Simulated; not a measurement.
# TaMn2: one candidate structure, part 2 of 2

Aim: relax TaMn2 from this start, cadmium chloride type (R-3m, No. 166), and see where it ends.

DFT PBE, scalar-relativistic, plane waves, PAW. Earlier steps stand in the parts before.

### 4 Relaxing cell and atoms

input.yaml reads:

```yaml
crystal:
  lattice:
    - [1.4733096085, 0.8506156991, 5.6379809489]
    - [-1.4733096085, 0.8506156991, 5.6379809489]
    - [0.0, -1.7012313981, 5.6379809489]
  atoms:
    - { symbol: Ta, position: [0.0, 0.0, 0.0], spin: -0.15 }
    - { symbol: Mn, position: [0.7837390007, 0.7837390007, 0.7837390007], spin: 1.29 }
    - { symbol: Mn, position: [0.2162609993, 0.2162609993, 0.2162609993], spin: 1.29 }
basis:
  ecutwfc: 420
kpoints:
  mp_grid: { grid: [18, 18, 18] }
hamiltonian:
  xc: pbe
scf:
  occupations: { method: gaussian, width: 0.1 }
output:
  forces: true
  stress: true
  eigenvalues: true
  populations: true
magnetization:
  spin_polarized: true
relax:
  adjacent_minimum: "off"
  f_tol: 0.01
  max_steps: 80
  cell: { stress_tol: 0.05 }
```

Command:

```
> dft run input.yaml --threads 1 --pin off --max-ram 2560MiB --backend cpu --events-out ev --progress --plain --runs-dir out
```

The program printed:

```text
Warning: RAYON_NUM_THREADS=1 ignored (pool sized by the plan → 1); use --threads N
basis.fft_grid_basis auto: the FFT boxes are laid along the combinations [[1, 0, -1], [0, 1, -1], [0, 0, 1]] of the cell's own vectors, 2.947, 2.947 and 5.889 Å long. The dense box has 20×20×40 points. Along the cell's own vectors, as sized, it would have 40×40×40, 4.00 times as many. Of the 12 symmetry operations that the crystal satisfies within crystal.symmetry.tolerance (time reversal apart; of a slab, those that keep its plane) the dense box along the cell's own vectors carries 12, and the one as laid loses 8 of those. basis.fft_grid_basis: typed keeps the cell's own vectors: state it where this run's energies or levels are differenced outside the engine with another run's, or held beside a run that keeps those vectors.
Engine: dft, x86_64-unknown-linux-gnu
Pseudopotentials: kind: paw
Pseudopotential: Ta, paw, valence charge 13, recommended cutoff 420 eV (normal), Ta.paw
Pseudopotential: Mn, paw, valence charge 15, recommended cutoff 420 eV (normal), Mn.paw
Functional definition: PBE
  parameter kappa = 0.804
  parameter beta = 0.06672455060314922
  exchange = pbe_x(kappa = kappa, mu = beta*pi^2/3)
  correlation = pbe_c(beta = beta)
Crystal: 3 atoms, lattice volume = 42.394 Å³
Basis set: ecut = 420 eV, 805 PW (Γ), FFT grids on a1−a3, a2−a3, a3, exchange–correlation on 40×40×80 points (8 copies of the dense FFT grid, shifted against one another)
Bands: 28, of which v1, the nominal top of the filled ones, is band 22 counted from 1 (21 counted from 0)
Symmetry: 12 space group operations
Space group: R-3m (ITA 166), of the structure as read, at distance tolerance 3.5e-5 Å
Magnetic group: BNS 166.97 (UNI 1327), of the structure as read, at distance tolerance 3.5e-5 Å
k-points: 580 of 5832
Non-local potential: Ta, projectors of the file, l = 0: 3, l = 1: 2, l = 2: 2, l = 3: 1
Non-local potential: Mn, projectors of the file, l = 0: 3, l = 1: 2, l = 2: 3, l = 3: 1
PAW form: soft (Blöchl's): semilocal exchange-correlation on the pseudo side does not see the compensation charge
PAW one-centre angular grid: Ta, 590 points (default); XC on 64 Gauss nodes
PAW one-centre angular grid: Mn, 590 points (default); XC on 64 Gauss nodes
Initial density: superposition of atomic densities (chi_scale 0.1, normalization cell)
Starting moments: Σ|m| = 2.73 μB on 3 of 3 sites
Initial wavefunctions: pseudopotential atomic-orbital guess
Functional: x = pbe(κ = 0.804, μ = 0.2195149727645171), c = pbe(β = 0.06672455060314922)
SCF iter   1: F=—  HF=-17728.463821 eV  |F-HF|=—  |Δ(HF+E_count)|=         —  Δρ=5.63e-2 (↑5.63e-2 ↓4.35e-2)  dr2=2.75e0  dr2_m=8.68e-2  M=2.007 μB ∫|m|=2.322 μB  β_m=0.30  ethr=3.10e-3  ⟨swp⟩=4.0  Hψ=109359  notcnv=0
Mixer restart at iter 1: flushing history
preconditioner: auto → Kerker (q_TF=auto, 2.735 Å⁻¹)  [metal: Δε(μ)=0.001 eV  Ē_g=4.481 eV  σ=0.100 eV  W_gap=0.00  n_scr=16 (ndim 8)  ℏωp=24.9 eV  f_vac=0.000  D(μ)=4.31/eV (n_scr^D=48)]
spin=Collinear: Kerker preconditioning applied to the charge; magnetization (m = ρ↑ − ρ↓) channel mixes plain (no charge-response kernel on spin).
SCF iter   2: F=—  HF=-17727.325828 eV  |F-HF|=—  |Δ(HF+E_count)|=    1.14e0  Δρ=2.43e-2 (↑2.27e-2 ↓2.43e-2)  dr2=6.15e-1  dr2_m=4.41e-2  M=2.079 μB ∫|m|=2.424 μB  β_m=0.36  ethr=3.10e-3  ⟨swp⟩=2.4  Hψ=56853  notcnv=0  defer=1190
SCF iter   3: F=—  HF=-17727.870529 eV  |F-HF|=—  |Δ(HF+E_count)|=   5.45e-1  Δρ=1.82e-2 (↑1.77e-2 ↓1.82e-2)  dr2=6.55e-1  dr2_m=2.68e-2  M=2.086 μB ∫|m|=2.459 μB  β_m=0.68  ethr=1.43e-3  ⟨swp⟩=2.0  Hψ=38276  notcnv=0  defer=1190
SCF iter   4: F=—  HF=-17728.849469 eV  |F-HF|=—  |Δ(HF+E_count)|=   9.79e-1  Δρ=8.56e-3 (↑8.56e-3 ↓6.83e-3)  dr2=2.72e-1  dr2_m=1.41e-3  M=2.035 μB ∫|m|=2.482 μB  β_m=0.81  ethr=1.43e-3  ⟨swp⟩=3.1  Hψ=56035  notcnv=0  defer=1191
SCF iter   5: F=—  HF=-17728.810317 eV  |F-HF|=—  |Δ(HF+E_count)|=         —  Δρ=8.51e-3 (↑8.51e-3 ↓4.45e-3)  dr2=7.97e-2  dr2_m=1.95e-3  M=1.962 μB ∫|m|=2.429 μB  β_m=0.81  ethr=6.32e-4  ⟨swp⟩=2.1  Hψ=47946  notcnv=0  defer=1138
Mixer restart at iter 5: flushing history
SCF iter   6: F=—  HF=-17728.843130 eV  |F-HF|=—  |Δ(HF+E_count)|=   3.28e-2  Δρ=6.57e-3 (↑6.57e-3 ↓1.97e-3)  dr2=1.32e-2  dr2_m=3.73e-3  M=2.033 μB ∫|m|=2.510 μB  β_m=0.67  ethr=1.85e-4  ⟨swp⟩=2.1  Hψ=56626  notcnv=0  defer=1138
SCF iter   7: F=—  HF=-17728.833776 eV  |F-HF|=—  |Δ(HF+E_count)|=   9.35e-3  Δρ=1.95e-3 (↑1.95e-3 ↓1.61e-3)  dr2=1.30e-2  dr2_m=2.31e-5  M=1.996 μB ∫|m|=2.468 μB  β_m=0.74  ethr=3.07e-5  ⟨swp⟩=2.0  Hψ=63985  notcnv=0  defer=1131
SCF iter   8: F=—  HF=-17728.832576 eV  |F-HF|=—  |Δ(HF+E_count)|=   1.20e-3  Δρ=1.76e-3 (↑1.76e-3 ↓5.57e-4)  dr2=1.91e-3  dr2_m=1.63e-4  M=2.018 μB ∫|m|=2.496 μB  β_m=0.87  ethr=3.03e-5  ⟨swp⟩=1.8  Hψ=45027  notcnv=0  defer=1124
SCF iter   9: F=—  HF=-17728.832946 eV  |F-HF|=—  |Δ(HF+E_count)|=   3.70e-4  Δρ=1.15e-3 (↑1.15e-3 ↓3.24e-4)  dr2=7.85e-4  dr2_m=7.65e-5  M=2.016 μB ∫|m|=2.495 μB  β_m=0.94  ethr=4.44e-6  ⟨swp⟩=1.4  Hψ=36055  notcnv=0  defer=1120
SCF iter  10: F=—  HF=-17728.833034 eV  |F-HF|=—  |Δ(HF+E_count)|=   8.86e-5  Δρ=4.46e-4 (↑4.46e-4 ↓1.15e-4)  dr2=1.08e-4  dr2_m=1.24e-5  M=2.014 μB ∫|m|=2.494 μB  β_m=0.97  ethr=1.83e-6  ⟨swp⟩=2.0  Hψ=39569  notcnv=0  defer=1117
SCF iter  11: F=—  HF=-17728.833038 eV  |F-HF|=—  |Δ(HF+E_count)|=   3.87e-6  Δρ=2.84e-5 (↑2.84e-5 ↓1.04e-5)  dr2=4.16e-7  dr2_m=4.94e-8  M=2.013 μB ∫|m|=2.493 μB  β_m=0.98  ethr=2.51e-7  ⟨swp⟩=2.0  Hψ=42218  notcnv=0  defer=1115
SCF iter  12: F=—  HF=-17728.833038 eV  |F-HF|=—  |Δ(HF+E_count)|=   2.12e-8  Δρ=3.16e-6 (↑2.32e-6 ↓3.16e-6)  dr2=5.74e-9  dr2_m=1.85e-9  M=2.013 μB ∫|m|=2.493 μB  β_m=0.99  ethr=9.67e-10  ⟨swp⟩=2.1  Hψ=57015  notcnv=0  defer=1114
SCF iter  13: F=-17728.833038 eV  HF=-17728.833038 eV  |F-HF|=8.49e-8  |Δ(HF+E_count)|=   7.17e-9  Δρ=6.67e-6 (↑6.67e-6 ↓4.48e-6)  dr2=9.05e-8  dr2_m=5.75e-10  M=2.013 μB ∫|m|=2.493 μB  ethr=1.34e-11  ⟨swp⟩=5.5  Hψ=103207  notcnv=0
SCF 1 converged in 13 iterations: F = -17728.833038 eV  dr2 = 9.05e-8
relax step   1: F+E_penalty+E_count = -17728.83303790 eV  Δ(F+E_penalty+E_count) = +0.000e0 eV  max|allowed force component| = 2.178e-2 eV/Å  Δτ_max = 0.0000 Å  P = -0.565 GPa  Ω = 42.394 Å³  (13 SCF iters, dr2 threshold 1.00e-7 eV, accepted)
[... from here on, the SCF cycles and remarks between the steps are left out ...]
relax step   2: F+E_penalty+E_count = -17728.83651576 eV  Δ(F+E_penalty+E_count) = -3.478e-3 eV  max|allowed force component| = 5.869e-2 eV/Å  Δτ_max = 0.0000 Å  P = +0.761 GPa  Ω = 42.025 Å³  energy of the carried Pulay correction = +1.244e-4 eV  (8 SCF iters, dr2 threshold 3.00e-7 eV, accepted)
relax step   3: F+E_penalty+E_count = -17728.83851440 eV  Δ(F+E_penalty+E_count) = -1.999e-3 eV  max|allowed force component| = 2.219e-2 eV/Å  Δτ_max = 0.0074 Å  P = -0.464 GPa  Ω = 42.170 Å³  energy of the carried Pulay correction = +7.550e-5 eV  (8 SCF iters, dr2 threshold 3.00e-7 eV, accepted)
relax step   4: F+E_penalty+E_count = -17728.83873013 eV  Δ(F+E_penalty+E_count) = -2.157e-4 eV  max|allowed force component| = 2.699e-2 eV/Å  Δτ_max = 0.0007 Å  P = -0.128 GPa  Ω = 42.081 Å³  energy of the carried Pulay correction = +1.055e-4 eV  (9 SCF iters, dr2 threshold 3.00e-7 eV, accepted)
relax step   5: F+E_penalty+E_count = -17728.83883406 eV  Δ(F+E_penalty+E_count) = -1.039e-4 eV  max|allowed force component| = 1.486e-3 eV/Å  Δτ_max = 0.0028 Å  P = -0.019 GPa  Ω = 42.048 Å³  energy of the carried Pulay correction = +1.166e-4 eV  (10 SCF iters, dr2 threshold 5.89e-8 eV, accepted)
relax step   6: F+E_penalty+E_count = -17728.83888943 eV  Δ(F+E_penalty+E_count) = -5.537e-5 eV  max|allowed force component| = 6.663e-4 eV/Å  Δτ_max = 0.0011 Å  P = +0.038 GPa  Ω = 42.016 Å³  energy of the carried Pulay correction = +1.275e-4 eV  (9 SCF iters, dr2 threshold 8.25e-9 eV, accepted)
relax step   7: F+E_penalty+E_count = -17728.83896954 eV  Δ(F+E_penalty+E_count) = -8.010e-5 eV  max|allowed force component| = 4.422e-3 eV/Å  Δτ_max = 0.0023 Å  P = +0.041 GPa  Ω = 41.976 Å³  energy of the carried Pulay correction = +1.411e-4 eV  (9 SCF iters, dr2 threshold 2.17e-8 eV, accepted)
relax step   8: F+E_penalty+E_count = -17728.83912758 eV  Δ(F+E_penalty+E_count) = -1.580e-4 eV  max|allowed force component| = 9.494e-3 eV/Å  Δτ_max = 0.0028 Å  P = +0.048 GPa  Ω = 41.931 Å³  energy of the carried Pulay correction = +1.565e-4 eV  (9 SCF iters, dr2 threshold 1.95e-8 eV, accepted)
relax step   9: F+E_penalty+E_count = -17728.84072963 eV  Δ(F+E_penalty+E_count) = -1.602e-3 eV  max|allowed force component| = 4.731e-2 eV/Å  Δτ_max = 0.0072 Å  P = +0.109 GPa  Ω = 41.801 Å³  energy of the carried Pulay correction = +2.008e-4 eV  (9 SCF iters, dr2 threshold 6.76e-8 eV, accepted)
relax step  10: F+E_penalty+E_count = -17728.88928742 eV  Δ(F+E_penalty+E_count) = -4.856e-2 eV  max|allowed force component| = 4.569e-1 eV/Å  Δτ_max = 0.0371 Å  P = -0.169 GPa  Ω = 41.016 Å³  energy of the carried Pulay correction = +4.709e-4 eV  (37 SCF iters, dr2 threshold 3.00e-7 eV, accepted)
relax step  11: F+E_penalty+E_count = -17728.88566334 eV  Δ(F+E_penalty+E_count) = +3.624e-3 eV  max|allowed force component| = 8.380e-1 eV/Å  Δτ_max = 0.0681 Å  P = +6.676 GPa  Ω = 40.034 Å³  energy of the carried Pulay correction = +8.157e-4 eV  (14 SCF iters, dr2 threshold 3.00e-7 eV, rejected (line search))
relax step  12: F+E_penalty+E_count = -17728.93290321 eV  Δ(F+E_penalty+E_count) = -4.362e-2 eV  max|allowed force component| = 2.039e-1 eV/Å  Δτ_max = 0.0243 Å  P = -0.279 GPa  Ω = 40.987 Å³  energy of the carried Pulay correction = +4.810e-4 eV  (16 SCF iters, accepted)
relax step  13: F+E_penalty+E_count = -17728.94152428 eV  Δ(F+E_penalty+E_count) = -8.621e-3 eV  max|allowed force component| = 4.259e-2 eV/Å  Δτ_max = 0.0134 Å  P = +0.069 GPa  Ω = 40.937 Å³  energy of the carried Pulay correction = +4.980e-4 eV  (12 SCF iters, dr2 threshold 3.00e-7 eV, accepted)
relax step  14: F+E_penalty+E_count = -17728.94164661 eV  Δ(F+E_penalty+E_count) = -1.223e-4 eV  max|allowed force component| = 1.100e-2 eV/Å  Δτ_max = 0.0019 Å  P = -0.037 GPa  Ω = 40.941 Å³  energy of the carried Pulay correction = +4.967e-4 eV  (10 SCF iters, dr2 threshold 1.13e-7 eV, accepted)
relax step  15: F+E_penalty+E_count = -17728.94167174 eV  Δ(F+E_penalty+E_count) = -2.512e-5 eV  max|allowed force component| = 1.318e-3 eV/Å  Δτ_max = 0.0008 Å  P = +0.087 GPa  Ω = 40.910 Å³  energy of the carried Pulay correction = +5.076e-4 eV  (10 SCF iters, dr2 threshold 1.19e-8 eV, accepted)
relax step  16: F+E_penalty+E_count = -17728.94167043 eV  Δ(F+E_penalty+E_count) = +1.307e-6 eV  max|allowed force component| = 3.831e-5 eV/Å  Δτ_max = 0.0000 Å  P = -0.001 GPa  Ω = 40.926 Å³  energy of the carried Pulay correction = +5.019e-4 eV  (9 SCF iters, dr2 threshold 2.41e-8 eV, accepted)
relax step  17: F+E_penalty+E_count = -17728.94695214 eV  Δ(F+E_penalty+E_count) = -5.282e-3 eV  max|allowed force component| = 1.528e-3 eV/Å  Δτ_max = 0.0000 Å  P = +0.248 GPa  Ω = 40.926 Å³  stress off target by 7.22e-1 GPa  SCF on the basis re-selected at this cell (its energy is not comparable with the rows above)  (14 SCF iters)
relax step  18: F+E_penalty+E_count = -17728.94725459 eV  Δ(F+E_penalty+E_count) = -3.025e-4 eV  max|allowed force component| = 1.699e-4 eV/Å  Δτ_max = 0.0000 Å  P = +0.016 GPa  Ω = 40.961 Å³  energy of the carried Pulay correction = -1.255e-5 eV  (9 SCF iters, dr2 threshold 3.00e-7 eV, accepted)
relax step  19: F+E_penalty+E_count = -17728.94725936 eV  Δ(F+E_penalty+E_count) = -4.765e-6 eV  max|allowed force component| = 4.539e-5 eV/Å  Δτ_max = 0.0001 Å  P = -0.000 GPa  Ω = 40.962 Å³  energy of the carried Pulay correction = -1.308e-5 eV  (9 SCF iters, dr2 threshold 1.54e-8 eV, accepted)
relax step  20: F+E_penalty+E_count = -17728.94727220 eV  Δ(F+E_penalty+E_count) = -1.284e-5 eV  max|allowed force component| = 3.741e-6 eV/Å  Δτ_max = 0.0000 Å  P = +0.001 GPa  Ω = 40.962 Å³  stress off target by 4.42e-3 GPa  SCF on the basis re-selected at this cell (its energy is not comparable with the rows above)  (7 SCF iters)
basis re-selected at this cell: Δ(F+E_penalty+E_count) = -1.284e-5 eV, ΔP = +0.001 GPa vs the last step (what re-selecting the basis moved, of the pressure what is left beyond the Pulay correction that the steps carried, after the strain that the cell walked since its last selection, with what the two solves' SCF thresholds leave and, on support functions, any second-order correction that the steps lacked; it is no measure of the basis error at this ecutwfc). This SCF's stress stands 4.42e-3 GPa from its target on what of the cell is left free (relax.cell.stress_tol is 5.00e-2 GPa) and its largest allowed force component is 3.74e-6 eV/Å (relax.f_tol is 1.00e-2 eV/Å): within both
SCF converged after 7 iterations
Magnetization: -0.0000 μB (21.5000 up, 21.5000 down)
Absolute magnetization: 0.0000 μB (∫|ρ↑−ρ↓|, with the PAW one-centre terms)
Spin contamination: 0.0000 ħ² per cell (⟨S²⟩ above its minimum at these occupations)
Per-site moments (μB) at R_I (Å): [(2.8583524694040447e-8, 1.1241311067294792), (-2.660149914546618e-7, 0.9485469715841216), (-2.6601499137557566e-7, 0.9485469715841216)]
Free energy (F): -17728.947272 eV
Harris-Foulkes:  -17728.947272 eV  (|F-HF|=7.28e-12)
Internal energy: -17728.927160 eV  (E = F + TS)
E sigma→0 (E₀):  -17728.937216 eV
Entropy (-TS):   -0.020112 eV (-6.704 meV/atom)
Fermi energy:    18.869223 eV
--- Per-component energies (eV) ---
  E_band       = -460.217128
  E_kinetic    = 982.837604
  E_local      = -4438.871143  (includes V_loc(G=0)·N_el)
  E_nonlocal   = 491.080197
  E_hartree    = 1853.311650
  E_xc         = -448.990880
  E_vxc        = -499.393094  (∫ρ·V_xc dr)
  E_paw        = -10991.544772  (= ΣΔE_a)
  E_vpaw       = -702.494197  (= ΣTr[D̂ρ^β])
  E_aug_tail   = 0.000153  (compensation charges beyond the density's cutoff)
  E_ewald      = -5176.749969
  E_smearing   = -0.020112  (= −TS)
  E_closure    = 0.000000  (closes the sum)
  Σ components = -17728.947272   (vs F -17728.947272, Δ=0.00e0)
--- Forces (eV/Å), atoms counted from 1 ---
  atom   1  Ta     0.00000000     0.00000000     0.00000000
  atom   2  Mn    -0.00000000     0.00000000    -0.00000374
  atom   3  Mn     0.00000000    -0.00000000     0.00000374
  max |Σ_I F_I| component: 2.31e-18 eV/Å
--- Stress (GPa, compression-positive) ---
       -0.001060       0.000000       0.000000
        0.000000      -0.001060       0.000000
        0.000000       0.000000       0.004418
  P = ⅓ Tr σ = 0.0008 GPa (0.008 kbar)
--- Band table (eV; the first three rows and the last of 1160) ---
  k-point 0 ↑: bands = ["-60.3683", "-60.1881", "-48.4220", "-29.2618", "-29.0239", "-29.0239", "-28.8498", "-28.8498", "-28.7011", "-15.0540", "-14.1224", "-14.1224", "10.7624", "13.5245", "14.5437", "17.3712", "17.3712", "17.4083", "17.4852", "17.4852", "18.1917", "19.0947", "19.0947", "19.6290", "19.9928", "19.9928", "20.2147", "20.2147"]
[... 3 lines left out ...]
--- Relaxed structure (18 steps of the walk, 17 accepted, 2 SCFs on fresh bases) ---
  F+E_penalty+E_count = -17728.94727220 eV   max|allowed force component| = 3.741e-6 eV/Å   (the final SCF, on the basis selected at the relaxed cell)
  cell:  # Å, volume = 40.9625 Å³
    - [1.362583159672096, 0.7866877540487637, 6.368975524683908]
    - [-1.362583159672096, 0.7866877540487637, 6.368975524683908]
    - [-1.574503667413658e-32, -1.5733755080410432, 6.3689755246908835]
  atoms:
    - { symbol: Ta, position: [1.368825359130273e-19, 1.3688253591302675e-19, 1.368825359161228e-19] }
    - { symbol: Mn, position: [0.7894495305736161, 0.7894495305736161, 0.789449530573616] }
    - { symbol: Mn, position: [0.21055046942638392, 0.21055046942638392, 0.21055046942638392] }
--- Löwdin populations: 3 sites ---
  site symbol       q [e]    m [muB]
     0     Ta     13.0151     0.0000
     1     Mn     14.7886    -0.0000
     2     Mn     14.7886    -0.0000
  spilling = 0.009481 (of n_electrons = 43.000000)
```

Wall time 32 min (1 thread of Intel Xeon Platinum 8488C (Sapphire Rapids), shared host); peak memory 1.2 GiB.

Relaxation path:

```csv
step,energy from step 1 (eV/cell),largest force component (eV/Å),pressure (GPa),volume (Å³)
1,0.0000,0.0218,-0.57,42.39
2,-0.0035,0.0587,0.76,42.03
3,-0.0055,0.0222,-0.46,42.17
4,-0.0057,0.0270,-0.13,42.08
5,-0.0058,0.0015,-0.02,42.05
6,-0.0059,0.0007,0.04,42.02
7,-0.0059,0.0044,0.04,41.98
8,-0.0061,0.0095,0.05,41.93
9,-0.0077,0.0473,0.11,41.80
10,-0.0562,0.4569,-0.17,41.02
11,-0.0526,0.8380,6.68,40.03
12,-0.0999,0.2039,-0.28,40.99
13,-0.1085,0.0426,0.07,40.94
14,-0.1086,0.0110,-0.04,40.94
15,-0.1086,0.0013,0.09,40.91
16,-0.1086,0.0000,0.00,40.93
17,-0.1139,0.0015,0.25,40.93
18,-0.1142,0.0002,0.02,40.96
19,-0.1142,0.0000,0.00,40.96
20,-0.1142,0.0000,0.00,40.96
```

Step 1 is the start. Steps 17, 20 each repeat the geometry before them on a plane-wave basis chosen anew, so the energy can jump there without any move. Step 11 was tried and not accepted.

Lengths and angles in the start's conventional setting:

|  | before | after | change |
| --- | --- | --- | --- |
| a (Å) | 2.947 | 2.725 | -7.5 % |
| b (Å) | 2.947 | 2.725 | -7.5 % |
| c (Å) | 16.914 | 19.107 | +13.0 % |
| volume (Å³/atom) | 14.13 | 13.65 | -3.4 % |
| shortest distance (Å) | 2.389 | 2.300 | -3.8 % |
| space group (0.01 Å) | R-3m | R-3m | same |

The run keeps the 12 symmetry operations of the start, so it could not have lowered the symmetry.

By site:

```csv
atom,Löwdin electrons
Ta1,13.02
Mn2,14.79
Mn3,14.79
```

The Löwdin counts miss 0.41 of the 43 electrons, which the atomic orbitals do not span, so they are no charges.

### 5 Results

What follows sums up all 2 parts. Changes of volume or cell count from the first structure of part 1.

Formation energies count from the elements, computed with the same settings in runs not shown here.

```
                          quantity                                                                        value
               cell (conventional)  a = 2.725 Å, b = 2.725 Å, c = 19.107 Å, α = 90.00°, β = 90.00°, γ = 120.00°
                       space group                                                               R-3m (No. 166)
                            volume                                                                13.65 Å³/atom
                   gap on the mesh                                                                 none (metal)
formation energy from the elements                                                               +0.344 eV/atom
```

The space group stayed R-3m, and from the first guess the volume went from 13.50 to 13.65 Å³/atom. The formation energy of +0.34 eV/atom is positive, so the elements lie lower than this structure; another structure of the compound can lie lower. Spin-orbit coupling is left out for Ta.
